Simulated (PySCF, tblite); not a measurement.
**C₆H₁₂FGeN: geometry, infrared bands and NMR shifts**

Aim: predict the infrared bands and NMR shifts of C₆H₁₂FGeN (`C/[C](=C/F)[Ge@@H]1[CH2][C@@H](C)[NH]1`).

Programs: tblite 0.8.0 and PySCF 2.14.0, with density-fitted response routines of our own. Each step states its level of theory. These are calculated values for one molecule in the gas phase, unless marked as measured. Atoms are numbered from 0 throughout.

## (1) The molecule as given

21 atoms, charge 0, multiplicity 1; geometry from: force field or distance geometry start.

Bonds of the start (Å): C0–C1 1.47, C1–C2 1.35, C2–F3 1.36, C1–Ge4 1.91, Ge4–C5 1.93, C5–C6 1.51, C6–C7 1.52, C6–N8 1.45, N8–Ge4 1.84, C0–H9 1.08, C0–H10 1.12, C0–H11 1.13, C2–H12 1.10, Ge4–H13 1.55, C5–H14 1.11, C5–H15 1.10, C6–H16 1.13, C7–H17 1.10, C7–H18 1.12, C7–H19 1.11, N8–H20 1.06.

## (2) Optimising the geometry with GFN2-xTB

What the job is given:

```
{"job": {"kind": "relax", "xc": "GFN2-xTB", "basis": "xTB"}, "charge": 0, "multiplicity": 1}
C     -2.715700     0.867900     0.067000
C     -2.008100    -0.394400    -0.170200
C     -2.698500    -1.538400     0.008100
F     -2.052700    -2.713100    -0.212200
Ge    -0.171300    -0.536700    -0.658200
C      0.999400    -0.518800     0.874200
C      1.651500     0.771300     0.433400
C      3.122900     0.515000     0.149700
N      0.820400     1.006800    -0.733000
H     -2.188600     1.759100    -0.250300
H     -2.876700     0.933700     1.173600
H     -3.768500     0.805100    -0.348900
H     -3.758500    -1.494600     0.302100
H      0.137300    -1.631600    -1.708200
H      1.687400    -1.382200     0.807700
H      0.475500    -0.430400     1.842100
H      1.507200     1.629000     1.149600
H      3.523100    -0.098400     0.976200
H      3.165000    -0.058700    -0.815100
H      3.711900     1.448000     0.017700
H      1.428100     1.078400    -1.596200
```

Command:

```bash
> OMP_NUM_THREADS=1 python probes_run.py task.json out
```

One launch serves the whole session: the jobs run in the order shown.

What it wrote:

```text
step      E/eV     max force
  0    -774.48432    3.393
  1    -774.79247    1.582
  2    -774.88667    0.931
  3    -774.97624    0.667
  4    -775.03862    0.459
  5    -775.07492    0.418
  6    -775.10081    0.375
  7    -775.12771    0.402
  8    -775.15202    0.413
  9    -775.17154    0.371
 10    -775.18686    0.275
 11    -775.20158    0.267
 12    -775.21609    0.329
 13    -775.22790    0.242
 14    -775.23631    0.200
 15    -775.24295    0.191
 16    -775.24963    0.193
 17    -775.25680    0.217
 18    -775.26353    0.186
 19    -775.26942    0.168
 20    -775.27516    0.231
 21    -775.27998    0.352
 22    -775.28410    0.321
 23    -775.28791    0.153
 24    -775.29243    0.114
 25    -775.29513    0.142
 26    -775.30027    0.175
 27    -775.30476    0.161
 28    -775.31052    0.170
 29    -775.31635    0.159
 30    -775.32236    0.158
 31    -775.32778    0.147
 32    -775.33232    0.135
 33    -775.33581    0.133
 34    -775.33870    0.157
 35    -775.34156    0.173
 36    -775.34496    0.203
 37    -775.34877    0.205
 38    -775.35189    0.159
 39    -775.35415    0.105
 40    -775.35579    0.103
 41    -775.35729    0.091
 42    -775.35868    0.079
 43    -775.35999    0.069
 44    -775.36109    0.066
 45    -775.36219    0.079
 46    -775.36322    0.075
 47    -775.36401    0.069
 48    -775.36461    0.051
 49    -775.36521    0.060
 50    -775.36584    0.068
 51    -775.36639    0.054
 52    -775.36686    0.060
 53    -775.36739    0.063
 54    -775.36812    0.079
 55    -775.36899    0.086
 56    -775.36981    0.064
 57    -775.37050    0.057
 58    -775.37116    0.066
 59    -775.37186    0.081
 60    -775.37257    0.071
 61    -775.37324    0.057
 62    -775.37392    0.066
 63    -775.37467    0.087
 64    -775.37550    0.093
 65    -775.37631    0.070
 66    -775.37711    0.065
 67    -775.37800    0.087
 68    -775.37909    0.105
 69    -775.38014    0.099
 70    -775.38096    0.076
 71    -775.38152    0.059
 72    -775.38201    0.061
 73    -775.38251    0.078
 74    -775.38314    0.092
 75    -775.38385    0.081
 76    -775.38454    0.072
 77    -775.38510    0.071
 78    -775.38555    0.066
 79    -775.38593    0.076
 80    -775.38627    0.054
 81    -775.38651    0.039
 82    -775.38668    0.033
 83    -775.38684    0.049
 84    -775.38702    0.050
 85    -775.38719    0.037
 86    -775.38736    0.031
 87    -775.38758    0.044
 88    -775.38791    0.058
 89    -775.38834    0.062
 90    -775.38880    0.059
 91    -775.38921    0.047
 92    -775.38962    0.062
 93    -775.39012    0.090
 94    -775.39089    0.086
 95    -775.39175    0.084
 96    -775.39241    0.071
 97    -775.39289    0.066
 98    -775.39348    0.080
 99    -775.39407    0.071
100    -775.39487    0.061
101    -775.39525    0.068
102    -775.39589    0.079
103    -775.39628    0.056
104    -775.39655    0.037
105    -775.39664    0.040
106    -775.39680    0.025
107    -775.39690    0.018
108    -775.39704    0.024
109    -775.39711    0.029
110    -775.39717    0.017
111    -775.39721    0.014
112    -775.39725    0.016
113    -775.39728    0.012
114    -775.39731    0.012
115    -775.39734    0.013
116    -775.39737    0.014
117    -775.39740    0.013
118    -775.39742    0.011
119    -775.39745    0.011
120    -775.39748    0.013
121    -775.39752    0.012
122    -775.39754    0.014
123    -775.39757    0.012
124    -775.39760    0.014
125    -775.39764    0.018
126    -775.39767    0.016
127    -775.39771    0.012
128    -775.39774    0.014
129    -775.39777    0.016
130    -775.39781    0.018
131    -775.39786    0.017
132    -775.39791    0.017
133    -775.39797    0.025
134    -775.39806    0.036
135    -775.39815    0.038
136    -775.39824    0.026
137    -775.39830    0.014
138    -775.39834    0.013
139    -775.39838    0.018
140    -775.39841    0.017
141    -775.39844    0.015
142    -775.39846    0.010
143    -775.39848    0.012
144    -775.39850    0.011
145    -775.39851    0.006
```

Step by step: (not every step is listed)

| step | energy from step 0 (eV) | largest force (eV/Å) |
| --- | --- | --- |
| 0 | 0.0000 | 3.3926 |
| 1 | -0.3081 | 1.5817 |
| 2 | -0.4023 | 0.9309 |
| 3 | -0.4919 | 0.6675 |
| 4 | -0.5543 | 0.4592 |
| 5 | -0.5906 | 0.4178 |
| 6 | -0.6165 | 0.3746 |
| 7 | -0.6434 | 0.4022 |
| 8 | -0.6677 | 0.4135 |
| 21 | -0.7957 | 0.3524 |
| 34 | -0.8544 | 0.1566 |
| 47 | -0.8797 | 0.0690 |
| 60 | -0.8882 | 0.0712 |
| 73 | -0.8982 | 0.0778 |
| 86 | -0.9030 | 0.0305 |
| 99 | -0.9098 | 0.0706 |
| 112 | -0.9129 | 0.0163 |
| 125 | -0.9133 | 0.0181 |
| 138 | -0.9140 | 0.0135 |
| 140 | -0.9141 | 0.0167 |
| 141 | -0.9141 | 0.0146 |
| 142 | -0.9141 | 0.0103 |
| 143 | -0.9142 | 0.0117 |
| 144 | -0.9142 | 0.0108 |
| 145 | -0.9142 | 0.0065 |

Close pairs (by a distance rule), those that changed most:

| bond | before (Å) | after (Å) | change (Å) |
| --- | --- | --- | --- |
| C1–Ge4 | 1.906 | 1.983 | +0.077 |
| Ge4–C5 | 1.928 | 1.995 | +0.066 |
| N8–H20 | 1.058 | 1.009 | -0.049 |
| C0–H11 | 1.134 | 1.088 | -0.046 |
| C7–H18 | 1.123 | 1.090 | -0.033 |
| C0–H10 | 1.120 | 1.089 | -0.031 |
| C1–C2 | 1.348 | 1.318 | -0.030 |
| C6–H16 | 1.127 | 1.098 | -0.029 |

The next job starts from the end point, and lists it.

## (3) Vibrational analysis with GFN2-xTB

What the job is given:

```
{"job": {"kind": "ir", "xc": "GFN2-xTB", "basis": "xTB"}, "charge": 0, "multiplicity": 1}
C     -2.664205     0.887617     0.037678
C     -2.078423    -0.454374    -0.231805
C     -2.805136    -1.551239    -0.308918
F     -2.192146    -2.740445    -0.531315
Ge    -0.114460    -0.650312    -0.422302
C      1.096614    -0.584903     1.161536
C      1.698701     0.698641     0.565573
C      3.074665     0.455038    -0.037739
N      0.671983     1.007133    -0.432679
H     -2.443198     1.555624    -0.793580
H     -2.197886     1.313002     0.925152
H     -3.741145     0.835322     0.184757
H     -3.877571    -1.658429    -0.219589
H      0.200214    -1.639292    -1.548142
H      1.820631    -1.381462     1.303949
H      0.578984    -0.404847     2.100466
H      1.770755     1.515366     1.295597
H      3.794278     0.212728     0.741198
H      3.022420    -0.373508    -0.743720
H      3.420682     1.342128    -0.565467
H      0.955322     1.633154    -1.171714
```

What it wrote:

```text
mode    cm-1     km/mol
  1      11.1      0.78
  2      58.9      0.96
  3      77.5      0.61
  4     106.7      0.34
  5     127.5      3.67
  6     149.3      2.67
  7     235.7      0.19
  8     254.7      8.28
  9     277.4      2.22
 10     342.0     10.58
 11     359.2     13.98
 12     367.1      4.74
 13     455.2     37.48
 14     471.5     69.11
 15     499.0     15.53
 16     527.4     92.38
 17     555.4     21.71
 18     608.2     52.48
 19     645.7    142.75
 20     728.1     96.28
 21     775.8     34.12
 22     782.9     20.35
 23     885.9      2.84
 24     961.5      2.08
 25     983.8      5.40
 26     985.2     41.95
 27    1021.0      3.71
 28    1059.9      6.23
 29    1075.5    125.93
 30    1110.2     28.06
 31    1129.6      2.73
 32    1146.0     28.90
 33    1163.2      1.04
 34    1210.4     45.74
 35    1229.3     10.84
 36    1280.8      5.08
 37    1333.7     33.67
 38    1391.4      7.84
 39    1401.1      5.83
 40    1437.7      3.17
 41    1456.5      7.17
 42    1466.7      4.71
 43    1492.2      0.86
 44    1497.4      2.27
 45    1704.2     68.24
 46    1759.8    480.42
 47    2874.2    103.05
 48    2997.5     19.27
 49    3001.9     12.15
 50    3002.9     62.36
 51    3012.6     20.18
 52    3016.6     10.78
 53    3019.4     45.35
 54    3021.5     43.21
 55    3026.7     41.91
 56    3048.0     50.44
 57    3425.7     15.16
```

Which atoms move in the most intense modes:

| cm⁻¹ | km/mol | atoms |
| --- | --- | --- |
| 472 | 69.1 | N8 30 %, H20 27 %, Ge4 13 % |
| 527 | 92.4 | H13 80 % |
| 646 | 142.8 | H13 79 % |
| 728 | 96.3 | C5 25 %, H15 25 %, H14 23 %, H13 16 % |
| 1076 | 125.9 | C2 39 %, F3 28 %, H12 11 % |
| 1704 | 68.2 | C1 52 %, C2 43 % |
| 1760 | 480.4 | H13 97 % |
| 2874 | 103.0 | H16 93 % |

## (4) NMR shieldings: PBE0/pcSseg-1

The job, as its differences from that of step 3:

```diff
@@ -1,2 +1,2 @@
-{"job": {"kind": "ir", "xc": "GFN2-xTB", "basis": "xTB"}, "charge": 0, "multiplicity": 1}
+{"job": {"kind": "nmr", "xc": "PBE0", "basis": "pcSseg-1"}, "charge": 0, "multiplicity": 1}
 C     -2.664205     0.887617     0.037678
```

Method: GIAO PBE0/pcSseg-1 NMR shielding, non-relativistic, gas phase.

What it wrote:

```text
coarse grid: 78584 points
cycle   1  E = -2466.3181628106  dE =  4.054e-01  |g| = 1.068e+00  |ddm| = 4.230e+00
cycle   2  E = -2466.2054544408  dE =  1.127e-01  |g| = 1.274e+00  |ddm| = 1.508e+00
cycle   3  E = -2466.4458023533  dE = -2.403e-01  |g| = 1.829e-01  |ddm| = 1.043e+00
cycle   4  E = -2466.4526370205  dE = -6.835e-03  |g| = 7.588e-02  |ddm| = 2.252e-01
cycle   5  E = -2466.4537304197  dE = -1.093e-03  |g| = 1.357e-02  |ddm| = 7.406e-02
cycle   6  E = -2466.4537639468  dE = -3.353e-05  |g| = 6.034e-03  |ddm| = 1.710e-02
cycle   7  E = -2466.4537717656  dE = -7.819e-06  |g| = 1.281e-03  |ddm| = 5.962e-03
final grid: 167352 points
cycle   8  E = -2466.4538040032  dE =  2.852e-07  |g| = 1.908e-03  |ddm| = 4.563e-03
cycle   9  E = -2466.4538024898  dE =  1.513e-06  |g| = 3.193e-03  |ddm| = 4.319e-03
cycle  10  E = -2466.4538048101  dE = -2.320e-06  |g| = 2.622e-04  |ddm| = 2.731e-03
cycle  11  E = -2466.4538048265  dE = -1.635e-08  |g| = 4.663e-05  |ddm| = 2.928e-04
cycle  12  E = -2466.4538048268  dE = -3.261e-10  |g| = 1.058e-05  |ddm| = 4.648e-05
converged SCF energy = -2466.4538048268

GIAO shielding tensors (ppm)
atom      isotropic    diamagn.    paramagn.     s11        s22        s33       span
  0 C      171.256     243.344     -72.088    160.097    170.510    183.162     23.066
  1 C       58.550     267.138    -208.589    -44.157     72.154    147.652    191.809
  2 C       26.699     243.984    -217.285    -75.256     65.011     90.342    165.598
  3 F      282.508     478.157    -195.650    188.066    301.684    357.773    169.707
  4 Ge    1326.024    2756.057   -1430.033   1263.027   1297.049   1417.996    154.969
  5 C      155.044     253.540     -98.497    122.668    152.284    190.178     67.510
  6 C      128.209     245.020    -116.811    108.811    119.847    155.970     47.159
  7 C      155.003     248.342     -93.339    136.051    147.156    181.803     45.752
  8 N      211.872     325.021    -113.149    154.454    211.089    270.074    115.620
  9 H       29.763      29.223       0.539     25.096     28.538     35.654     10.558
 10 H       29.402      30.179      -0.777     24.256     29.194     34.755     10.499
 11 H       29.966      28.248       1.719     25.712     27.965     36.222     10.510
 12 H       24.594      29.011      -4.417     21.750     24.035     27.997      6.247
 13 H       24.856      29.781      -4.925     17.320     21.911     35.339     18.018
 14 H       30.270      32.542      -2.272     25.965     28.362     36.482     10.517
 15 H       29.196      32.522      -3.326     25.805     27.352     34.432      8.627
 16 H       27.662      31.145      -3.483     23.325     25.986     33.675     10.350
 17 H       30.447      28.535       1.911     26.291     27.599     37.450     11.158
 18 H       30.358      30.729      -0.371     27.020     30.418     33.636      6.617
 19 H       30.469      29.318       1.151     26.494     28.030     36.882     10.389
 20 H       31.560      35.861      -4.302     23.728     28.564     42.387     18.659
```

Wall time 85 s (1 thread of Arm Neoverse V1, shared host); peak memory 1 GiB.

The references, computed at this level on geometries of the same kind, shield at (ppm): ¹H TMS 31.72, ¹³C TMS 186.9, ¹⁹F CFCl3 170.9, ¹⁵N NH3 267.7, ⁷³Ge GeMe4 1331. Their shielding less the atom's gives the shift. The references are single molecules in the gas phase, so shifts against H2O, NH3, PH3, H3PO4 or CFCl3 are not on the usual liquid scales and can be off by tens of ppm. Atoms listed in one row are averaged.

| atoms | environment | σ (ppm) | δ (ppm) |
| --- | --- | --- | --- |
| C2 | alkene CH | 26.7 | 160.2 |
| C1 | fully substituted alkene carbon | 58.5 | 128.4 |
| C6 | sp3 CH bonded to N | 128.2 | 58.7 |
| C7 | methyl carbon | 155.0 | 31.9 |
| C5 | sp3 CH2 bonded to Ge | 155.0 | 31.9 |
| C0 | allylic methyl carbon | 171.3 | 15.7 |
| H12 | hydrogen on an alkene CH | 24.59 | 7.12 |
| H13 | hydrogen on a germanium bonded to 2 C, N, in a 4-membered ring | 24.86 | 6.86 |
| H16 | hydrogen on an sp3 CH bonded to N | 27.66 | 4.05 |
| H15 | hydrogen on an sp3 CH2 bonded to Ge | 29.20 | 2.52 |
| H9, H10, H11 | hydrogen on an allylic methyl carbon | 29.71 | 2.01 |
| H14 | hydrogen on an sp3 CH2 bonded to Ge | 30.27 | 1.45 |
| H17, H18, H19 | hydrogen on a methyl carbon | 30.42 | 1.29 |
| H20 | hydrogen on a nitrogen bonded to C, Ge, in a 4-membered ring | 31.56 | 0.16 |
| F3 | vinylic fluorine | 282.5 | -111.6 |
| Ge4 | germanium bonded to 2 C, N, H, in a 4-membered ring | 1326 | 5 |
| N8 | nitrogen bonded to C, Ge, H, in a 4-membered ring | 211.9 | 55.9 |

Charges from the same density, by scheme (e):

| atoms | Mulliken | IAO | Hirshfeld | ESP fit |
| --- | --- | --- | --- | --- |
| C0 | -0.14 | -0.41 | -0.12 | -0.63 |
| C1 | -0.71 | -0.27 | -0.11 | 0.01 |
| C2 | 0.32 | 0.13 | 0.02 | -0.13 |
| F3 | -0.29 | -0.28 | -0.09 | -0.16 |
| Ge4 | 0.92 | 0.85 | 0.40 | 0.79 |
| C5 | -0.43 | -0.51 | -0.15 | -0.81 |
| C6 | -0.08 | 0.02 | 0.01 | 0.66 |
| C7 | -0.21 | -0.43 | -0.13 | -0.66 |
| N8 | -0.69 | -0.66 | -0.26 | -0.95 |

Mayer bond orders: C0–C1 1.05, C1–C2 1.84, C2–F3 0.92, C1–Ge4 0.78, Ge4–C5 0.95, C5–C6 0.96, C6–C7 1.02, C6–N8 0.94, N8–Ge4 0.87.

Ring of atoms Ge4, C5, C6, N8: NICS(0) -3.7, NICS(1) -0.7, NICS(1)zz 3.1 ppm (means of both faces).

## (5) What came out

| quantity | value |
| --- | --- |
| strongest single infrared mode (GFN2-xTB) | 1760 cm⁻¹, 480 km/mol |
| zero-point energy (GFN2-xTB) | 103.0 kcal/mol |
| ¹³C shifts against TMS (PBE0/pcSseg-1) | 160.2, 128.4, 58.7, 31.9, 31.9, 15.7 ppm |
| ¹H shifts against TMS (PBE0/pcSseg-1, means over atoms taken as alike) | 7.12, 6.86, 4.05, 2.52, 2.01, 1.45, 1.29, 0.16 ppm |
| ¹⁹F shifts against CFCl3 (PBE0/pcSseg-1) | -111.6 ppm |
| ⁷³Ge shifts against GeMe4 (PBE0/pcSseg-1) | 5 ppm |
| ¹⁵N shifts against NH3 (PBE0/pcSseg-1) | 55.9 ppm |

Over 145 steps the energy fell by 0.914 eV; of the close pairs, C1–Ge4 changed most, 1.906 to 1.983 Å. All 57 modes are real, so the xTB geometry is a minimum. The strongest single mode, at 1760 cm⁻¹, moves mainly H13. Unscaled tight-binding wavenumbers are off by several per cent, some by more. Its intensities can rank the bands wrongly. H12 (hydrogen on an alkene CH) lies farthest downfield among hydrogen, at 7.12 ppm; attached to an sp2 carbon and in the plane of the double bond. At PBE0/pcSseg-1: The largest span, 192 ppm, is at C1, where the paramagnetic term is -209 ppm. Spin-orbit coupling is left out, which matters for shieldings and couplings at and beside the heavy atoms.
